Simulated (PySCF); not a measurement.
# C₄H₉GaO: runs on many settings

Aim: see how C₄H₉GaO (`C#[C][GaH2-][O+](C)C`) answers to the choice of functional, basis, grid and SCF options.

Programs: PySCF 2.14.0, with density-fitted response routines of our own. Each step states its level of theory. These are calculated values for one molecule, in the gas phase or a continuum, unless marked as measured. Atoms count from 0, in the outputs and in this text.

### 1 The molecule as given

15 atoms, charge 0, multiplicity 1; geometry from: GFN2-xTB.

Bonds of the start (Å): C0–C1 1.21, C1–Ga2 1.96, Ga2–O3 2.11, O3–C4 1.41, O3–C5 1.41, C0–H6 1.06, Ga2–H7 1.56, Ga2–H8 1.56, C4–H9 1.09, C4–H10 1.09, C4–H11 1.09, C5–H12 1.10, C5–H13 1.09, C5–H14 1.09.

### 2 Shielding tensors: PBE0/pcSseg-1

Job settings and geometry (Å):

```
{"job": {"kind": "nmr", "xc": "PBE0", "basis": "pcSseg-1"}, "charge": 0, "multiplicity": 1}
C      3.382427    -0.207510    -0.599747
C      2.355731     0.422125    -0.490826
Ga     0.738370     1.505099    -0.301621
O     -0.661372    -0.057441    -0.100039
C     -0.490119    -1.409441    -0.478069
C     -1.985764     0.271794     0.270103
H      4.276491    -0.761630    -0.695138
H      0.460319     2.188480     1.067216
H      0.172585     2.192921    -1.576864
H     -1.118191    -1.654260    -1.340388
H      0.561526    -1.522508    -0.743894
H     -0.737281    -2.074308     0.355734
H     -2.295289    -0.308112     1.145881
H     -2.679688     0.087329    -0.556475
H     -1.984159     1.335449     0.516559
```

With the program's defaults for keys left out, this is: GIAO PBE0/pcSseg-1 NMR shielding, non-relativistic, gas phase.

Launch:

```console
$ OMP_NUM_THREADS=1 python probes_run.py task.json out
```

The driver reads the jobs from task.json and runs them one after another.

Log:

```text
coarse grid: 55568 points
cycle   1  E = -2156.9542218817  dE = -1.013e-01  |g| = 1.064e+00  |ddm| = 3.442e+00
cycle   2  E = -2156.8837055536  dE =  7.052e-02  |g| = 1.262e+00  |ddm| = 1.386e+00
cycle   3  E = -2157.0652542520  dE = -1.815e-01  |g| = 1.462e-01  |ddm| = 8.339e-01
cycle   4  E = -2157.0675228271  dE = -2.269e-03  |g| = 9.347e-02  |ddm| = 1.312e-01
cycle   5  E = -2157.0692743736  dE = -1.752e-03  |g| = 2.375e-02  |ddm| = 7.001e-02
cycle   6  E = -2157.0694054703  dE = -1.311e-04  |g| = 6.397e-03  |ddm| = 1.826e-02
cycle   7  E = -2157.0694127743  dE = -7.304e-06  |g| = 9.881e-04  |ddm| = 4.553e-03
final grid: 117680 points
cycle   8  E = -2157.0693872310  dE =  7.717e-09  |g| = 1.128e-03  |ddm| = 2.161e-03
cycle   9  E = -2157.0693869572  dE =  2.738e-07  |g| = 1.593e-03  |ddm| = 2.054e-03
cycle  10  E = -2157.0693874955  dE = -5.383e-07  |g| = 3.619e-04  |ddm| = 1.162e-03
cycle  11  E = -2157.0693875281  dE = -3.261e-08  |g| = 5.445e-05  |ddm| = 2.661e-04
cycle  12  E = -2157.0693875287  dE = -5.984e-10  |g| = 7.618e-06  |ddm| = 3.574e-05
converged SCF energy = -2157.0693875287

GIAO shielding tensors (ppm)
atom      isotropic    diamagn.    paramagn.     s11        s22        s33       span
  0 C       82.412     261.009    -178.596     -1.801     -0.304    249.342    251.144
  1 C       86.865     264.234    -177.369    -16.571    -12.341    289.506    306.077
  2 Ga    1456.294    2637.511   -1181.218   1363.659   1500.508   1504.714    141.055
  3 O      344.545     402.111     -57.567    301.456    357.313    374.866     73.410
  4 C      124.678     246.994    -122.317     94.172     96.245    183.615     89.444
  5 C      123.689     244.782    -121.093     92.465     94.336    184.266     91.801
  6 H       29.803      33.336      -3.533     24.625     24.661     40.121     15.496
  7 H       27.006      29.067      -2.061     20.435     23.440     37.143     16.708
  8 H       27.008      28.666      -1.658     20.577     23.192     37.255     16.677
  9 H       28.452      30.068      -1.616     25.118     25.515     34.723      9.605
 10 H       26.647      31.160      -4.512     20.626     28.032     31.285     10.659
 11 H       28.360      30.528      -2.168     25.053     25.336     34.692      9.639
 12 H       28.270      29.206      -0.936     24.586     25.271     34.955     10.369
 13 H       28.339      28.787      -0.448     24.834     25.380     34.804      9.970
 14 H       27.577      29.266      -1.689     22.516     26.524     33.692     11.176
```

It took 28 s on 1 thread of Arm Neoverse V1, shared host; peak memory 0.75 GiB.

The references, computed at this level on geometries of the same kind, shield at (ppm): ¹H TMS 31.72, ¹³C TMS 186.9, ¹⁷O H2O 336.1. Their shielding less the atom's gives the shift. The references are single molecules in the gas phase, so shifts against H2O, NH3, PH3, H3PO4 or CFCl3 are not on the usual liquid scales and can be off by tens of ppm. Atoms listed in one row are averaged.

| atoms | environment | σ (ppm) | δ (ppm) |
| --- | --- | --- | --- |
| C0 | terminal alkyne carbon | 82.4 | 104.5 |
| C1 | alkyne carbon | 86.9 | 100.1 |
| C4, C5 | methyl carbon bonded to O | 124.2 | 62.7 |
| H7, H8 | hydrogen on a Ga bonded to C, O | 27.01 | 4.71 |
| H9, H10, H11, H12, H13, H14 | hydrogen on a methyl carbon bonded to O | 27.94 | 3.78 |
| H6 | hydrogen on a terminal alkyne carbon | 29.80 | 1.91 |
| Ga2 | Ga bonded to C, O, 2 H | 1456 | – |
| O3 | donor oxygen of a Lewis adduct | 344.5 | -8.5 |

Charges from the same density, by scheme (e):

| atoms | Mulliken | IAO | Hirshfeld | ESP fit |
| --- | --- | --- | --- | --- |
| C0 | -0.25 | -0.24 | -0.13 | -0.33 |
| C1 | -0.25 | -0.31 | -0.21 | -0.33 |
| Ga2 | 0.66 | 0.46 | 0.33 | 0.73 |
| O3 | -0.64 | -0.30 | -0.06 | -0.12 |
| C4, C5 | -0.02 | -0.20 | -0.02 | -0.27 |

Mayer bond orders: C0–C1 2.64, C1–Ga2 0.72, Ga2–O3 0.20, O3–C4 0.85, O3–C5 0.86.

Orbitals, density, ELF and potential are computed afterwards from the orbital file.

Frontier orbitals at PBE0/pcSseg-1, with the share of their density that lies nearest to each atom:

| orbital | energy (eV) | lies on |
| --- | --- | --- |
| HOMO | -7.23 | C0 29 %; C1 23 %; H7, H8 about 19 % each |
| LUMO | -0.08 | Ga2 23 %; C0, C1 about 14 % each; H7, H8 about 9 % each |

ELF in a plane through or near 9 of the atoms.

Values, 10 rows by 14 columns:
```
0.00 0.00 0.00 0.00 0.00 0.00 0.00 0.00 0.00 0.00 0.00 0.00 0.00 0.00
0.00 0.00 0.00 0.00 0.00 0.00 0.03 0.03 0.00 0.00 0.00 0.00 0.00 0.00
0.00 0.00 0.00 0.00 0.00 0.04 0.36 0.43 0.02 0.01 0.00 0.00 0.00 0.00
0.00 0.00 0.00 0.22 0.38 0.22 0.61 0.24 0.11 1.00 0.31 0.00 0.00 0.00
0.00 0.00 0.13 0.67 0.61 0.89 0.13 0.51 0.32 0.70 0.11 0.00 0.00 0.00
0.00 0.01 0.95 0.62 0.78 0.68 0.02 0.70 0.73 0.68 0.27 0.00 0.00 0.00
0.00 0.00 0.96 0.83 0.54 0.03 0.99 0.17 0.42 0.02 0.02 0.00 0.00 0.00
0.00 0.00 0.00 0.01 0.02 0.01 0.92 0.40 0.52 0.02 0.00 0.00 0.00 0.00
0.00 0.00 0.00 0.00 0.00 0.00 0.00 0.01 0.02 0.00 0.00 0.00 0.00 0.00
0.00 0.00 0.00 0.00 0.00 0.00 0.00 0.00 0.00 0.00 0.00 0.00 0.00 0.00
```
The map spans 13.8 Å across and 9.9 Å up, centred on the molecule. Atoms in the plane (x, y in Å): C0 (-3.4, -0.2), C1 (-2.4, 0.5), Ga2 (-0.7, 1.5), O3 (0.7, -0.1), C4 (0.4, -1.4), C5 (2.0, 0.3), H6 (-4.3, -0.7), H10 (-0.6, -1.6), H14 (2.1, 1.4).

log10 of the density (e/Å³) in the same plane.

Values, 10 rows by 14 columns:
```
-4.0 -4.0 -4.0 -4.0 -4.0 -4.0 -3.7 -3.8 -4.0 -4.0 -4.0 -4.0 -4.0 -4.0
-4.0 -4.0 -4.0 -4.0 -4.0 -3.0 -2.4 -2.4 -3.1 -4.0 -4.0 -4.0 -4.0 -4.0
-4.0 -4.0 -4.0 -3.5 -2.7 -1.9 -1.1 -1.2 -2.2 -2.7 -3.5 -4.0 -4.0 -4.0
-4.0 -4.0 -3.0 -2.0 -1.4 -0.8  1.2 -0.5 -1.3 -0.7 -2.0 -3.7 -4.0 -4.0
-4.0 -3.3 -1.8 -0.6  0.2  0.1 -0.2 -0.3 -0.3  0.2 -1.2 -3.0 -4.0 -4.0
-4.0 -2.8 -0.9  0.3  0.2 -0.5 -1.2  0.4  0.3  0.0 -1.0 -2.8 -4.0 -4.0
-4.0 -3.1 -1.3 -0.7 -1.1 -1.5 -0.2  0.5 -0.3 -1.6 -2.2 -3.5 -4.0 -4.0
-4.0 -4.0 -3.0 -2.6 -2.5 -2.3 -1.0 -0.5 -0.7 -2.2 -3.5 -4.0 -4.0 -4.0
-4.0 -4.0 -4.0 -4.0 -4.0 -3.8 -2.8 -2.3 -2.3 -3.2 -4.0 -4.0 -4.0 -4.0
-4.0 -4.0 -4.0 -4.0 -4.0 -4.0 -4.0 -4.0 -4.0 -4.0 -4.0 -4.0 -4.0 -4.0
```
The map spans 13.8 Å across and 9.9 Å up, centred on the molecule. Atoms in the plane (x, y in Å): C0 (-3.4, -0.2), C1 (-2.4, 0.5), Ga2 (-0.7, 1.5), O3 (0.7, -0.1), C4 (0.4, -1.4), C5 (2.0, 0.3), H6 (-4.3, -0.7), H10 (-0.6, -1.6), H14 (2.1, 1.4).

On the surface of density 0.002 e/bohr³ the electrostatic potential runs from -1.32 V near C1 to 1.30 V near H12.

### 3 Ultraviolet spectrum: PBE0/def2-SVPD

The job, as its differences from that of step 2:

```diff
@@ -1,2 +1,2 @@
-{"job": {"kind": "nmr", "xc": "PBE0", "basis": "pcSseg-1"}, "charge": 0, "multiplicity": 1}
+{"job": {"kind": "uv", "xc": "PBE0", "basis": "def2-SVPD", "nstates": 6, "ntriplets": 2}, "charge": 0, "multiplicity": 1}
 C      3.382427    -0.207510    -0.599747
```

Level: TDDFT PBE0/def2-SVPD, vertical, gas phase, core orbitals frozen in the response.

Log:

```text
coarse grid: 55568 points
cycle   1  E = -2156.8146893467  dE = -1.015e-01  |g| = 6.605e-01  |ddm| = 6.730e+00
cycle   2  E = -2156.7670937464  dE =  4.760e-02  |g| = 8.571e-01  |ddm| = 2.064e+00
cycle   3  E = -2156.8868031695  dE = -1.197e-01  |g| = 1.254e-01  |ddm| = 1.183e+00
cycle   4  E = -2156.8895378039  dE = -2.735e-03  |g| = 6.275e-02  |ddm| = 2.185e-01
cycle   5  E = -2156.8903769649  dE = -8.392e-04  |g| = 1.979e-02  |ddm| = 9.294e-02
cycle   6  E = -2156.8904680529  dE = -9.109e-05  |g| = 5.314e-03  |ddm| = 2.844e-02
cycle   7  E = -2156.8904733234  dE = -5.271e-06  |g| = 9.012e-04  |ddm| = 9.178e-03
final grid: 117680 points
cycle   8  E = -2156.8904584832  dE = -8.524e-08  |g| = 1.047e-03  |ddm| = 1.127e-02
cycle   9  E = -2156.8904583519  dE =  1.313e-07  |g| = 1.354e-03  |ddm| = 3.564e-03
cycle  10  E = -2156.8904586885  dE = -3.366e-07  |g| = 2.464e-04  |ddm| = 1.934e-03
cycle  11  E = -2156.8904587036  dE = -1.505e-08  |g| = 4.128e-05  |ddm| = 3.361e-04
cycle  12  E = -2156.8904587039  dE = -3.911e-10  |g| = 9.415e-06  |ddm| = 5.871e-05
converged SCF energy = -2156.8904587039

Static polarisability (au): isotropic 82.923, principal 70.090 77.203 101.477

Singlet excitations
state   eV       nm        f      main configurations
  1   5.5638    222.8   0.00070   H->L 0.90
  2   6.2495    198.4   0.01156   H-1->L 0.67, H->L+2 0.16
  3   6.4460    192.3   0.00229   H-2->L 0.78
  4   6.6775    185.7   0.01781   H->L+1 0.93
  5   6.7589    183.4   0.00012   H-1->L+2 0.62, H-1->L+3 0.25, H-2->L 0.09
  6   7.2333    171.4   0.02942   H-1->L+1 0.92

Triplet excitations (Tamm-Dancoff, eV): 4.9547 5.1733
```

Run time: 39 s. Hardware: 1 thread of Arm Neoverse V1, shared host; peak memory 0.85 GiB.

Frontier orbitals and where they lie:

| orbital | eV | atoms |
| --- | --- | --- |
| HOMO−3 | -8.96 | Ga2 30 %, C1 20 %, H7 19 % |
| HOMO−2 | -8.12 | C1 24 %, C0 21 %, Ga2 19 % |
| HOMO−1 | -7.75 | C0 44 %, C1 44 %, H6 4 % |
| HOMO | -7.24 | C0 25 %, C1 24 %, Ga2 20 % |
| LUMO | -0.18 | Ga2 28 %, C1 16 %, C0 14 % |
| LUMO+1 | 0.31 | Ga2 26 %, C5 13 %, C4 11 % |
| LUMO+2 | 1.06 | C0 26 %, C1 22 %, Ga2 17 % |

With each of the 6 states as a Gaussian band of 0.4 eV half-width at 1/e, the curve within the window shown has maxima at 174 nm (ε 1,300) L/(mol cm). Beyond the last state computed it falls off for lack of states. The curve at chosen wavelengths:

(nm, ε (L/mol/cm)): (165, 686), (168, 1033), (172, 1305), (175, 1317), (179, 1214), (182, 1152), (185, 1122), (189, 1083), (192, 1024), (196, 895), (199, 767), (202, 626), (206, 439), (209, 317), (213, 193), (216, 130), (219, 88), (223, 56), (226, 41), (230, 29), (233, 23), (236, 17), (240, 11), (243, 8), (247, 5), (250, 3)

Leading natural transition orbitals of singlet state 6: the hole lies on C0, C1 about 45 % each; the particle on H9, H11 about 13 % each; 5 H atoms about 9 % each; H14 6 %.

Leading natural transition orbitals of singlet state 1: the hole lies on C0, C1 about 32 % each; H7, H8 about 14 % each; the particle on Ga2 20 %; C0, C1 about 19 % each; H6, H7, H8 about 8 % each.

Ground-state properties from the same run:

| property | computed |
| --- | --- |
| dipole moment (D) | 4.54 |
| polarisability (Å³) | 12.29 |
| HOMO–LUMO gap (eV) | 7.06 |
| −ε(HOMO) (eV) | 7.24 |

### 4 Nuclear shieldings: LC-wPBE/cc-pVDZ

The job, as its differences from that of step 3:

```diff
@@ -1,2 +1,2 @@
-{"job": {"kind": "uv", "xc": "PBE0", "basis": "def2-SVPD", "nstates": 6, "ntriplets": 2}, "charge": 0, "multiplicity": 1}
+{"job": {"kind": "nmr", "xc": "LC-wPBE", "basis": "cc-pVDZ", "pop": false}, "charge": 0, "multiplicity": 1}
 C      3.382427    -0.207510    -0.599747
```

Level: GIAO LC-wPBE/cc-pVDZ NMR shielding, non-relativistic, gas phase.

Log:

```text
coarse grid: 55568 points
cycle   1  E = -2157.3356502939  dE =  1.109e-01  |g| = 5.124e-01  |ddm| = 6.887e+00
cycle   2  E = -2157.3670050360  dE = -3.135e-02  |g| = 4.343e-01  |ddm| = 1.553e+00
cycle   3  E = -2157.4011298115  dE = -3.412e-02  |g| = 7.997e-02  |ddm| = 5.894e-01
cycle   4  E = -2157.4024636190  dE = -1.334e-03  |g| = 2.731e-02  |ddm| = 1.656e-01
cycle   5  E = -2157.4026554827  dE = -1.919e-04  |g| = 7.642e-03  |ddm| = 7.169e-02
cycle   6  E = -2157.4026691316  dE = -1.365e-05  |g| = 3.025e-03  |ddm| = 1.483e-02
cycle   7  E = -2157.4026715320  dE = -2.400e-06  |g| = 3.772e-04  |ddm| = 6.037e-03
final grid: 117680 points
cycle   8  E = -2157.4025678488  dE = -1.448e-07  |g| = 4.734e-04  |ddm| = 3.582e-03
cycle   9  E = -2157.4025679094  dE = -6.069e-08  |g| = 3.718e-04  |ddm| = 1.446e-03
cycle  10  E = -2157.4025679379  dE = -2.844e-08  |g| = 6.681e-05  |ddm| = 5.787e-04
cycle  11  E = -2157.4025679392  dE = -1.311e-09  |g| = 2.445e-05  |ddm| = 1.284e-04
cycle  12  E = -2157.4025679397  dE = -4.920e-10  |g| = 6.859e-06  |ddm| = 1.143e-04
converged SCF energy = -2157.4025679397

GIAO shielding tensors (ppm)
atom      isotropic    diamagn.    paramagn.     s11        s22        s33       span
  0 C      101.736     262.492    -160.755     24.315     25.579    255.315    231.000
  1 C      108.211     251.707    -143.496     15.289     17.652    291.693    276.404
  2 Ga    1660.545    2639.640    -979.096   1569.154   1692.012   1720.468    151.314
  3 O      358.710     386.982     -28.271    322.798    370.131    383.202     60.404
  4 C      144.312     246.373    -102.062    115.393    117.284    200.259     84.866
  5 C      143.410     244.551    -101.141    112.910    116.536    200.785     87.876
  6 H       30.027      33.743      -3.717     24.830     24.903     40.347     15.517
  7 H       27.072      30.136      -3.064     20.257     23.399     37.561     17.304
  8 H       27.058      29.534      -2.476     20.396     23.119     37.660     17.264
  9 H       28.606      30.362      -1.755     25.198     25.766     34.855      9.657
 10 H       27.013      31.696      -4.683     20.903     28.377     31.758     10.855
 11 H       28.544      30.901      -2.357     25.193     25.581     34.858      9.665
 12 H       28.449      29.823      -1.374     24.768     25.477     35.101     10.333
 13 H       28.506      29.334      -0.827     24.993     25.576     34.950      9.958
 14 H       27.784      30.175      -2.391     22.451     26.877     34.024     11.572
```

Run time: 30 s. Hardware: 1 thread of Arm Neoverse V1, shared host; peak memory 0.73 GiB.

Key values: σ C0 101.7, C1 108.2, C4 143.9, Ga2 1661, H7 27.07, H9 28.15 ppm (means over like atoms).

### 5 NMR shieldings: KT3/aug-cc-pVDZ in cyclohexane

The job, as its differences from that of step 4:

```diff
@@ -1,2 +1,2 @@
-{"job": {"kind": "nmr", "xc": "LC-wPBE", "basis": "cc-pVDZ", "pop": false}, "charge": 0, "multiplicity": 1}
+{"job": {"kind": "nmr", "xc": "KT3", "basis": "aug-cc-pVDZ", "solvent": "cyclohexane", "pop": true}, "charge": 0, "multiplicity": 1}
 C      3.382427    -0.207510    -0.599747
```

Level: GIAO KT3/aug-cc-pVDZ NMR shielding, non-relativistic, IEF-PCM cyclohexane.

Log:

```text
coarse grid: 55568 points
cycle   1  E = -2168.8879252984  dE = -7.121e-02  |g| = 6.568e-01  |ddm| = 1.781e+01
cycle   2  E = -2168.6739911539  dE =  2.139e-01  |g| = 1.160e+00  |ddm| = 4.097e+00
cycle   3  E = -2168.9858257141  dE = -3.118e-01  |g| = 2.040e-01  |ddm| = 2.513e+00
cycle   4  E = -2168.9933527951  dE = -7.527e-03  |g| = 1.014e-01  |ddm| = 7.794e-01
cycle   5  E = -2168.9956855404  dE = -2.333e-03  |g| = 4.851e-02  |ddm| = 3.097e-01
cycle   6  E = -2168.9962751393  dE = -5.896e-04  |g| = 8.429e-03  |ddm| = 1.189e-01
cycle   7  E = -2168.9962979942  dE = -2.285e-05  |g| = 1.067e-03  |ddm| = 4.409e-02
cycle   8  E = -2168.9962983005  dE = -3.063e-07  |g| = 3.275e-04  |ddm| = 7.062e-03
final grid: 117680 points
cycle   9  E = -2168.9963103928  dE = -1.895e-07  |g| = 5.227e-04  |ddm| = 3.687e-02
cycle  10  E = -2168.9963102473  dE =  1.454e-07  |g| = 9.028e-04  |ddm| = 3.259e-03
cycle  11  E = -2168.9963104407  dE = -1.934e-07  |g| = 3.075e-04  |ddm| = 2.364e-03
cycle  12  E = -2168.9963104669  dE = -2.615e-08  |g| = 1.030e-05  |ddm| = 6.328e-04
cycle  13  E = -2168.9963104669  dE = -2.092e-11  |g| = 5.251e-06  |ddm| = 8.061e-05
converged SCF energy = -2168.9963104669

GIAO shielding tensors (ppm)
atom      isotropic    diamagn.    paramagn.     s11        s22        s33       span
  0 C      113.738     253.988    -140.251     43.967     45.487    251.760    207.794
  1 C      111.542     215.414    -103.871     22.139     27.168    285.321    263.182
  2 Ga    1617.978    2636.830   -1018.851   1532.757   1653.875   1667.303    134.545
  3 O      331.170     357.337     -26.168    292.579    339.264    361.665     69.086
  4 C      136.919     185.511     -48.593    107.907    108.866    193.983     86.076
  5 C      136.074     185.260     -49.186    106.080    107.534    194.608     88.527
  6 H       29.722      33.887      -4.165     24.483     24.526     40.158     15.674
  7 H       26.993      28.802      -1.808     20.406     23.338     37.235     16.829
  8 H       26.987      28.714      -1.727     20.574     23.100     37.287     16.713
  9 H       28.479      24.939       3.540     25.237     25.859     34.341      9.104
 10 H       26.927      28.612      -1.685     21.199     28.308     31.275     10.075
 11 H       28.432      25.339       3.093     25.186     25.771     34.338      9.152
 12 H       28.340      25.339       3.001     24.734     25.686     34.599      9.866
 13 H       28.372      25.438       2.933     24.886     25.843     34.386      9.500
 14 H       27.774      29.781      -2.007     22.906     26.482     33.935     11.029
```

Run time: 31 s. Hardware: 1 thread of Arm Neoverse V1, shared host; peak memory 0.82 GiB.

Key values: σ C1 111.5, C0 113.7, C4 136.5, Ga2 1618, H7 26.99, H9 28.05 ppm (means over like atoms).

(Continued in part 2 of 2.)
